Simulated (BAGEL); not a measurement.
**B3LYP/def2-TZVP (density fitting with qzvpp-jkfit) run of BeH2O2 (Be(OH)2)**

Aim: the energy change on altering one bond length of BeH2O2 (Be(OH)2) at B3LYP/def2-TZVP (density fitting with qzvpp-jkfit), from 2 runs. 

The results are computed with BAGEL 1.2.2.

9 further runs of the same task are left out: 2 that didn't finish, 7 set aside as unsound or not needed. Runs told in other sessions of the task aren't counted.

## 1. The structure to begin with

BeH2O2 has 5 atoms, charge 0, and is taken as a singlet. As SMILES, `[OH][Be][OH]`. The shape comes from GFN2-xTB, which is rough for such elements, and wasn't checked as a minimum.

Bond lengths: Be1–O2 1.385 Å, Be1–O4 1.384 Å, O2–H3 0.939 Å, O4–H5 0.939 Å. Angles: O2–Be1–O4 179.6°, Be1–O2–H3 178.5°, Be1–O4–H5 178.3°.

## 2. The energy at B3LYP/def2-TZVP (density fitting with qzvpp-jkfit)

Input file dft.json:

```json
{ "bagel": [

{
  "title": "molecule",
  "basis": "def2-tzvp.json",
  "df_basis": "qzvpp-jkfit",
  "angstrom": "true",
  "geometry": [
    { "atom": "Be", "xyz": [       0.002550,      -0.004700,       0.001640 ] },
    { "atom": "O", "xyz": [      -0.177660,       0.408560,       1.311130 ] },
    { "atom": "H", "xyz": [      -0.310140,       0.709990,       2.190770 ] },
    { "atom": "O", "xyz": [       0.185700,      -0.425820,      -1.304360 ] },
    { "atom": "H", "xyz": [       0.299550,      -0.688030,      -2.199180 ] }
  ]
},

{ "title": "ks", "xc_func": "b3lyp" },

{ "title": "print", "file": "orbitals.molden", "orbitals": "true" }

]}
```

The basis set def2-TZVP is read from a file made from the Basis Set Exchange's data (not shown).

Command:

```console
$ BAGEL_NUM_THREADS=1 BAGEL dft.json > dft.out
```

Log:

```text
* using 1 threads per process

  ===============================================================
  ===============================================================

  *** Geometry ***

  { "atom" : "Be", "xyz" : [      0.004819,     -0.008882,      0.003099 ] },
  { "atom" : "O", "xyz" : [     -0.335729,      0.772067,      2.477677 ] },
  { "atom" : "H", "xyz" : [     -0.586080,      1.341687,      4.139955 ] },
  { "atom" : "O", "xyz" : [      0.350922,     -0.804683,     -2.464883 ] },
  { "atom" : "H", "xyz" : [      0.566067,     -1.300188,     -4.155848 ] },

  Number of auxiliary basis functions:      241

  Since a DF basis is specified, we compute 2- and 3-index integrals:
    o Being stored without compression. Storage requirement is 0.017 GB

  Number of basis functions:       93
  Number of electrons      :       22

    * METHOD: MOLECULE                             0.17

  *** Kohn-Sham DFT ***

    * Removing 7128 points whose weight is below 1.00e-10
    * Grid points: 67402

  === Nuclear Repulsion ===
    49.9213477146

       - DIIS with orbital gradients will be used.

  === KS iteration (b3lyp / def2-tzvp.json) ===
      0       -142.43217169          0.19608032           0.47
      1       -144.23195192          0.15565481           0.81
      2       -154.26399242          0.16189541           0.43
      3       -165.78093921          0.05130069           0.47
      4       -166.14886866          0.04154324           0.48
      5       -166.31680810          0.03320969           0.44
      6       -166.55545497          0.01245967           0.47
      7       -166.59260860          0.00060764           0.46
      8       -166.59268604          0.00020059           0.46
      9       -166.59269569          0.00000986           0.55
     10       -166.59269571          0.00000201           0.46
     11       -166.59269571          0.00000018           0.45
     12       -166.59269571          0.00000005           0.45
     13       -166.59269571          0.00000004           0.47
     14       -166.59269571          0.00000000           0.45
    * SCF iteration converged.

    * Permanent dipole moment:
           (    0.014881,    -0.032628,     0.013682) a.u.

    * METHOD: KS                                   8.12

    * METHOD: PRINT                                0.05

  ===============================================================
```

Run time: 9 s. Hardware: 1 thread of AMD EPYC, shared host; peak memory 0.29 GiB.

## 3. The distorted shape at the same level

Input file input.json:

```json
{ "bagel": [

{
  "title": "molecule",
  "basis": "def2-tzvp.json",
  "df_basis": "qzvpp-jkfit",
  "angstrom": "true",
  "geometry": [
    { "atom": "Be", "xyz": [      -0.014530,       0.034638,       0.135885 ] },
    { "atom": "O", "xyz": [      -0.194740,       0.447898,       1.445375 ] },
    { "atom": "H", "xyz": [      -0.327220,       0.749328,       2.325015 ] },
    { "atom": "O", "xyz": [       0.168620,      -0.386482,      -1.170115 ] },
    { "atom": "H", "xyz": [       0.299550,      -0.688030,      -2.199180 ] }
  ]
},

{ "title": "ks", "xc_func": "b3lyp" },

{ "title": "print", "file": "orbitals.molden", "orbitals": "true" }

]}
```

The basis set def2-TZVP is read from a file made from the Basis Set Exchange's data (not shown).

Command:

```console
$ BAGEL_NUM_THREADS=1 BAGEL input.json > input.out
```

Log:

```text
* using 1 threads per process

  ===============================================================
  ===============================================================

  *** Geometry ***

  { "atom" : "Be", "xyz" : [     -0.027458,      0.065456,      0.256785 ] },
  { "atom" : "O", "xyz" : [     -0.368005,      0.846405,      2.731363 ] },
  { "atom" : "H", "xyz" : [     -0.618356,      1.416025,      4.393642 ] },
  { "atom" : "O", "xyz" : [      0.318646,     -0.730345,     -2.211197 ] },
  { "atom" : "H", "xyz" : [      0.566067,     -1.300188,     -4.155848 ] },

  Number of auxiliary basis functions:      241

  Since a DF basis is specified, we compute 2- and 3-index integrals:
    o Being stored without compression. Storage requirement is 0.017 GB

  Number of basis functions:       93
  Number of electrons      :       22

    * METHOD: MOLECULE                             0.16

  *** Kohn-Sham DFT ***

    * Removing 6938 points whose weight is below 1.00e-10
    * Grid points: 67592

  === Nuclear Repulsion ===
    49.2362154706

       - DIIS with orbital gradients will be used.

  === KS iteration (b3lyp / def2-tzvp.json) ===
      0       -142.28649608          0.19344833           0.40
      1       -143.87874564          0.15178851           0.94
      2       -153.95676585          0.16031303           0.53
      3       -165.63068440          0.05448427           0.58
      4       -165.99443864          0.04708725           0.54
      5       -166.13625789          0.04140173           0.51
      6       -166.43150669          0.02420752           0.45
      7       -166.55113243          0.01046017           0.43
      8       -166.57705608          0.00142628           0.45
      9       -166.57754917          0.00009303           0.44
     10       -166.57755114          0.00000880           0.47
     11       -166.57755116          0.00000274           0.49
     12       -166.57755116          0.00000026           0.47
     13       -166.57755116          0.00000018           0.47
     14       -166.57755116          0.00000007           0.47
     15       -166.57755116          0.00000000           0.45
    * SCF iteration converged.

    * Permanent dipole moment:
           (    0.001650,    -0.002163,     0.114935) a.u.

    * METHOD: KS                                   8.85

    * METHOD: PRINT                                0.05

  ===============================================================
```

Wall time 9.6 s (1 thread of AMD EPYC, shared host); peak memory 0.29 GiB.

## 4. Summary of results

At B3LYP/def2-TZVP (density fitting with qzvpp-jkfit):

```
                                                         quantity          value
                                        first shape: total energy  -166.59270 Eh
                                       first shape: dipole moment         0.10 D
                                         first shape: HOMO energy       -8.35 eV
                                         first shape: LUMO energy       -0.40 eV
                                       first shape: HOMO–LUMO gap        7.94 eV
                                    distorted shape: total energy  -166.57755 Eh
                                   distorted shape: dipole moment         0.29 D
                                     distorted shape: HOMO energy       -8.22 eV
                                     distorted shape: LUMO energy       -0.56 eV
                                   distorted shape: HOMO–LUMO gap        7.66 eV
energy change with the O4–H5 bond stretched from 0.939 to 1.080 Å       0.412 eV
```

With the O4–H5 bond stretched from 0.939 to 1.080 Å the energy rises by 0.41 eV (9.5 kcal/mol). The first shape isn't relaxed at this level, so the change isn't measured from a minimum.
